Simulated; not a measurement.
# TaC3: one candidate of a structure search, part 2 of 3

Where does this trial cell of TaC3 go when cell and atoms are let free?

DFT PBE, scalar-relativistic, plane waves, PAW.

**4. Coarse relaxation, continued**

The end of the coarse run is made exact in the group found at a tolerance of 0.06 Å and reduced to its primitive cell.

input.yaml reads:

```yaml
crystal:
  lattice:
    - [3.3042503904, 0.0, 0.0]
    - [0.0, 3.3042503904, 0.0]
    - [0.0, 0.0, 3.3042503904]
  atoms:
    - { symbol: Ta, position: [0.0, 0.0, 0.0] }
    - { symbol: C, position: [0.0, 0.5, 0.5] }
    - { symbol: C, position: [0.5, 0.0, 0.5] }
    - { symbol: C, position: [0.5, 0.5, 0.0] }
basis:
  ecutwfc: 420
kpoints:
  mp_grid: { grid: [6, 6, 6] }
hamiltonian:
  xc: pbe
scf:
  occupations: { method: gaussian, width: 0.1 }
  lower_state_search: "off"
output:
  forces: true
  stress: true
  eigenvalues: true
relax:
  adjacent_minimum: "off"
  f_tol: 0.04
  max_steps: 70
  cell: { stress_tol: 0.4 }
```

Run with:

```console
$ dft run input.yaml --threads 1 --pin off --max-ram 2560MiB --backend cpu --events-out ev --progress --plain --runs-dir out
```

What it wrote:

```text
Warning: RAYON_NUM_THREADS=1 ignored (pool sized by the plan → 1); use --threads N
Engine: dft, x86_64-unknown-linux-gnu
Pseudopotentials: kind: paw
Pseudopotential: Ta, paw, valence charge 13, recommended cutoff 420 eV (normal), Ta.paw
Pseudopotential: C, paw, valence charge 4, recommended cutoff 420 eV (normal), C.paw
Functional definition: PBE
  parameter kappa = 0.804
  parameter beta = 0.06672455060314922
  exchange = pbe_x(kappa = kappa, mu = beta*pi^2/3)
  correlation = pbe_c(beta = beta)
Crystal: 4 atoms, lattice volume = 36.076 Å³
Basis set: ecut = 420 eV, 739 PW (Γ), exchange–correlation on 48×48×48 points (8 copies of the dense FFT grid, shifted against one another)
Bands: 17, of which v1, the nominal top of the filled ones, is band 13 counted from 1 (12 counted from 0)
Symmetry: 48 space group operations
Space group: Pm-3m (ITA 221), of the structure as read, at distance tolerance 3.3e-5 Å
k-points: 20 of 216
Non-local potential: Ta, projectors of the file, l = 0: 3, l = 1: 2, l = 2: 2, l = 3: 1
Non-local potential: C, projectors of the file, l = 0: 2, l = 1: 2, l = 2: 1
PAW form: soft (Blöchl's): semilocal exchange-correlation on the pseudo side does not see the compensation charge
PAW one-centre angular grid: Ta, 590 points (default); XC on 64 Gauss nodes
PAW one-centre angular grid: C, 110 points (default); XC on 64 Gauss nodes
Initial density: superposition of atomic densities (neutral atoms: chi_scale 0, normalization atom), corrected by the library's trained network
Initial wavefunctions: pseudopotential atomic-orbital guess
Functional: x = pbe(κ = 0.804, μ = 0.2195149727645171), c = pbe(β = 0.06672455060314922)
SCF iter   1: F=—  HF=-10677.069481 eV  |F-HF|=—  |Δ(HF+E_count)|=         —  Δρ=1.46e-2  dr2=1.36e-1  ethr=1.77e-3  ⟨swp⟩=5.0  Hψ=1606  notcnv=0
preconditioner: auto → none  [metal: Δε(μ)=0.048 eV  Ē_g=8.873 eV  σ=0.100 eV  W_gap=0.26  n_scr=6 (ndim 8)  ℏωp=25.5 eV  f_vac=0.000  D(μ)=2.49/eV (n_scr^D=26)  sad-step TF]
SCF iter   2: F=—  HF=-10677.050520 eV  |F-HF|=—  |Δ(HF+E_count)|=   1.90e-2  Δρ=8.38e-3  dr2=5.06e-2  ethr=5.45e-4  ⟨swp⟩=1.0  Hψ=500  notcnv=0
SCF iter   3: F=—  HF=-10677.038839 eV  |F-HF|=—  |Δ(HF+E_count)|=   1.17e-2  Δρ=1.66e-3  dr2=5.49e-4  ethr=2.02e-4  ⟨swp⟩=2.0  Hψ=507  notcnv=0
SCF iter   4: F=—  HF=-10677.038823 eV  |F-HF|=—  |Δ(HF+E_count)|=   1.63e-5  Δρ=1.79e-4  dr2=1.03e-5  ethr=2.20e-6  ⟨swp⟩=2.0  Hψ=479  notcnv=0
SCF iter   5: F=—  HF=-10677.038825 eV  |F-HF|=—  |Δ(HF+E_count)|=   2.01e-6  Δρ=4.51e-5  dr2=9.01e-7  ethr=4.13e-8  ⟨swp⟩=2.9  Hψ=597  notcnv=0  defer=1
SCF iter   6: F=-10677.038824 eV  HF=-10677.038824 eV  |F-HF|=1.20e-10  |Δ(HF+E_count)|=   1.03e-7  Δρ=3.87e-6  dr2=3.08e-9  ethr=4.00e-10  ⟨swp⟩=6.7  Hψ=1476  notcnv=0
SCF 1 converged in 6 iterations: F = -10677.038824 eV  dr2 = 3.08e-9
relax step   1: F+E_penalty+E_count = -10677.03882447 eV  Δ(F+E_penalty+E_count) = +0.000e0 eV  max|allowed force component| = 5.843e-30 eV/Å  Δτ_max = 0.0000 Å  P = -1.615 GPa  Ω = 36.076 Å³  (6 SCF iters, dr2 threshold 1.00e-7 eV, accepted)
Crystal: 4 atoms, lattice volume = 35.823 Å³
Initial density: handed on by an earlier stage of this run
Initial wavefunctions: those handed on with the density
iter 1 solved again at ethr=5.83e-7 eV; its pass at ethr=3.10e-3 eV (dr2=1.46e-4 eV) is discarded
SCF iter   1: F=—  HF=-10677.040689 eV  |F-HF|=—  |Δ(HF+E_count)|=         —  Δρ=6.60e-4  dr2=1.32e-4  ethr=5.83e-7  ⟨swp⟩=2.0  Hψ=2215  notcnv=0
preconditioner: auto → none  [metal: Δε(μ)=0.021 eV  Ē_g=8.895 eV  σ=0.100 eV  W_gap=0.12  n_scr=6 (ndim 8)  ℏωp=25.6 eV  f_vac=0.000  D(μ)=3.39/eV (n_scr^D=32)]
SCF iter   2: F=—  HF=-10677.040662 eV  |F-HF|=—  |Δ(HF+E_count)|=   2.62e-5  Δρ=2.00e-4  dr2=9.61e-6  ethr=5.28e-7  ⟨swp⟩=2.2  Hψ=465  notcnv=0
SCF iter   3: F=—  HF=-10677.040662 eV  |F-HF|=—  |Δ(HF+E_count)|=   3.67e-8  Δρ=5.66e-5  dr2=7.02e-7  ethr=3.84e-8  ⟨swp⟩=2.8  Hψ=510  notcnv=0
iter 4 did not close the SCF: its close was put off for the readings that it lacked (scf_convergence_deferred on its scf_iter line)
SCF iter   4: F=-10677.040663 eV  HF=-10677.040663 eV  |F-HF|=1.69e-8  |Δ(HF+E_count)|=   1.67e-7  Δρ=1.51e-5  dr2=2.71e-8  ethr=2.81e-9  ⟨swp⟩=2.1  Hψ=492  notcnv=0
iter 5 did not close the SCF: its close was put off for the readings that it lacked (scf_convergence_deferred on its scf_iter line)
SCF iter   5: F=-10677.040663 eV  HF=-10677.040663 eV  |F-HF|=3.31e-10  |Δ(HF+E_count)|=   2.27e-8  Δρ=2.04e-6  dr2=7.46e-10  ethr=1.08e-10  ⟨swp⟩=2.5  Hψ=545  notcnv=0
SCF iter   6: F=-10677.040663 eV  HF=-10677.040663 eV  |F-HF|=3.64e-12  |Δ(HF+E_count)|=  7.82e-11  Δρ=1.59e-7  dr2=2.61e-12  ethr=2.99e-12  ⟨swp⟩=1.1  Hψ=925  notcnv=0
SCF 2 converged in 6 iterations: F = -10677.040663 eV  dr2 = 2.61e-12
relax step   2: F+E_penalty+E_count = -10677.04066253 eV  Δ(F+E_penalty+E_count) = -1.838e-3 eV  max|allowed force component| = 3.155e-30 eV/Å  Δτ_max = 0.0000 Å  P = +0.141 GPa  Ω = 35.823 Å³  energy of the carried Pulay correction = +6.656e-4 eV  (6 SCF iters, dr2 threshold 4.00e-7 eV, accepted)
Initial wavefunctions: pseudopotential atomic-orbital guess (no wavefunctions were taken with the density)
iter 1 solved again at ethr=9.09e-9 eV; its pass at ethr=3.10e-3 eV (dr2=2.27e-6 eV) is discarded
SCF iter   1: F=—  HF=-10677.039997 eV  |F-HF|=—  |Δ(HF+E_count)|=         —  Δρ=3.47e-5  dr2=7.13e-8  ethr=9.09e-9  ⟨swp⟩=3.7  Hψ=2689  notcnv=0
SCF iter   2: F=—  HF=-10677.040001 eV  |F-HF|=—  |Δ(HF+E_count)|=   3.47e-6  Δρ=1.70e-5  dr2=1.28e-8  ethr=2.85e-10  ⟨swp⟩=2.0  Hψ=507  notcnv=0
iter 3 did not close the SCF: its close was put off for the readings that it lacked (scf_convergence_deferred on its scf_iter line)
SCF iter   3: F=-10677.040001 eV  HF=-10677.040001 eV  |F-HF|=8.00e-10  |Δ(HF+E_count)|=   3.80e-8  Δρ=2.98e-6  dr2=8.19e-10  ethr=5.11e-11  ⟨swp⟩=2.0  Hψ=504  notcnv=0
iter 4 did not close the SCF: its close was put off for the readings that it lacked (scf_convergence_deferred on its scf_iter line)
SCF iter   4: F=-10677.040001 eV  HF=-10677.040001 eV  |F-HF|=3.64e-12  |Δ(HF+E_count)|=   1.14e-9  Δρ=5.00e-7  dr2=4.19e-11  ethr=3.28e-12  ⟨swp⟩=2.0  Hψ=507  notcnv=0
iter 5 did not close the SCF: its close was put off for the readings that it lacked (scf_convergence_deferred on its scf_iter line)
SCF iter   5: F=-10677.040001 eV  HF=-10677.040001 eV  |F-HF|=1.82e-12  |Δ(HF+E_count)|=  2.36e-11  Δρ=7.91e-8  dr2=6.58e-13  ethr=1.00e-12  ⟨swp⟩=1.0  Hψ=340  notcnv=0
SCF iter   6: F=-10677.040001 eV  HF=-10677.040001 eV  |F-HF|=1.82e-12  |Δ(HF+E_count)|=    0.00e0  Δρ=8.16e-9  dr2=1.36e-14  ethr=1.00e-12  ⟨swp⟩=1.1  Hψ=761  notcnv=0
SCF 3 converged in 6 iterations: F = -10677.040001 eV  dr2 = 1.36e-14
relax step   3: F+E_penalty+E_count = -10677.04000055 eV  Δ(F+E_penalty+E_count) = +6.620e-4 eV  max|allowed force component| = 4.667e-30 eV/Å  Δτ_max = 0.0000 Å  P = +0.118 GPa  Ω = 35.823 Å³  stress off target by 1.18e-1 GPa  SCF on the basis re-selected at this cell (its energy is not comparable with the rows above)  (6 SCF iters)
basis re-selected at this cell: Δ(F+E_penalty+E_count) = +6.620e-4 eV, ΔP = -0.023 GPa vs the last step (what re-selecting the basis moved, of the pressure what is left beyond the Pulay correction that the steps carried, after the strain that the cell walked since its last selection, with what the two solves' SCF thresholds leave and, on support functions, any second-order correction that the steps lacked; it is no measure of the basis error at this ecutwfc). This SCF's stress stands 1.18e-1 GPa from its target on what of the cell is left free (relax.cell.stress_tol is 4.00e-1 GPa) and its largest allowed force component is 4.67e-30 eV/Å (relax.f_tol is 4.00e-2 eV/Å): within both
SCF converged after 6 iterations
Free energy (F): -10677.040001 eV
Harris-Foulkes:  -10677.040001 eV  (|F-HF|=1.82e-12)
Internal energy: -10677.023071 eV  (E = F + TS)
E sigma→0 (E₀):  -10677.031536 eV
Entropy (-TS):   -0.016930 eV (-4.232 meV/atom)
Fermi energy:    16.540823 eV
--- Per-component energies (eV) ---
  E_band       = -49.332054
  E_kinetic    = 614.206520
  E_local      = -695.738698  (includes V_loc(G=0)·N_el)
  E_nonlocal   = 98.074726
  E_hartree    = 221.123643
  E_xc         = -360.540180
  E_vxc        = -380.062842  (∫ρ·V_xc dr)
  E_paw        = -8690.342644  (= ΣΔE_a)
  E_vpaw       = -128.059268  (= ΣTr[D̂ρ^β])
  E_aug_tail   = 0.000222  (compensation charges beyond the density's cutoff)
  E_ewald      = -1863.806659
  E_smearing   = -0.016930  (= −TS)
  E_closure    = 0.000000  (closes the sum)
  Σ components = -10677.040001   (vs F -10677.040001, Δ=0.00e0)
--- Forces (eV/Å), atoms counted from 1 ---
  atom   1  Ta    -0.00000000     0.00000000     0.00000000
  atom   2  C      0.00000000     0.00000000     0.00000000
  atom   3  C     -0.00000000     0.00000000     0.00000000
  atom   4  C     -0.00000000     0.00000000    -0.00000000
  max |Σ_I F_I| component: 1.08e-29 eV/Å
--- Stress (GPa, compression-positive) ---
        0.117867       0.000000       0.000000
        0.000000       0.117867       0.000000
        0.000000       0.000000       0.117867
  P = ⅓ Tr σ = 0.1179 GPa (1.179 kbar)
--- Band table (eV; the first three rows and the last of 20) ---
  k-point 0: bands = ["-52.5038", "-18.9409", "-18.9409", "-18.9409", "-0.1543", "7.8602", "7.8602", "11.5984", "11.5984", "11.5984", "16.8995", "16.8995", "16.8995", "17.4193", "17.4193", "17.4193", "18.6291"]
  k-point 1: bands = ["-52.5017", "-19.0088", "-18.9333", "-18.9333", "0.2502", "6.9557", "8.1529", "11.3767", "11.3767", "12.2810", "14.8630", "15.4732", "15.4732", "17.5003", "18.9078", "19.7385", "19.7385"]
  k-point 2: bands = ["-52.4975", "-19.1418", "-18.9180", "-18.9180", "1.3800", "5.0582", "9.0182", "10.8452", "10.8452", "12.4919", "14.0159", "15.0643", "15.0643", "17.6695", "18.7404", "19.3649", "19.3649"]
  k-point 19: bands = ["-52.4785", "-19.1303", "-19.1303", "-19.1303", "5.2010", "5.2010", "5.2010", "8.8045", "10.8975", "10.8975", "10.8975", "19.4879", "19.4879", "20.5639", "20.5639", "20.5639", "21.3624"]
--- Relaxed structure (2 steps of the walk, 2 accepted, 1 SCFs on fresh bases) ---
  F+E_penalty+E_count = -10677.04000055 eV   max|allowed force component| = 4.667e-30 eV/Å   (the final SCF, on the basis selected at the relaxed cell)
  cell:  # Å, volume = 35.8231 Å³
    - [3.2965101477130196, -6.419766481290786e-35, 5.617295671129437e-35]
    - [0.0, 3.2965101477130196, 0.0]
    - [5.617295671129437e-35, 0.0, 3.2965101477130196]
  atoms:
    - { symbol: Ta, position: [-7.589380299507622e-37, 2.8460176123153576e-38, -1.3281415524138338e-37] }
    - { symbol: C, position: [-7.589380299507607e-37, 0.49999999999999994, 0.49999999999999994] }
    - { symbol: C, position: [0.49999999999999994, 1.802477821133052e-37, 0.49999999999999994] }
    - { symbol: C, position: [0.49999999999999994, 0.49999999999999994, -1.3281415524138298e-37] }
```

Wall time 5.3 s (1 thread of Intel Xeon Platinum 8259CL at 2.50GHz (Skylake/Cascade Lake), shared host); peak memory 0.36 GiB.

Relaxation path:

```csv
step,E - E(step 1) (eV/cell),largest force component (eV/Å),pressure (GPa),volume (Å³)
1,0.0000,0.0000,-1.62,36.08
2,-0.0018,0.0000,0.14,35.82
3,-0.0012,0.0000,0.12,35.82
```

Step 1 is the start. Step 3 repeats the geometry before it on a plane-wave basis chosen anew for that cell, so its energy need not be comparable with the rows above.

|  | before | after | change |
| --- | --- | --- | --- |
| a (Å) | 3.304 | 3.297 | -0.2 % |
| b (Å) | 3.304 | 3.297 | -0.2 % |
| c (Å) | 3.304 | 3.297 | -0.2 % |
| volume (Å³/atom) | 9.02 | 8.96 | -0.7 % |
| shortest distance (Å) | 2.336 | 2.331 | -0.2 % |
| space group (0.01 Å) | Pm-3m | Pm-3m | same |

The run keeps the 48 symmetry operations of the start, so it could not have lowered the symmetry.

[end of part 2 of 3]
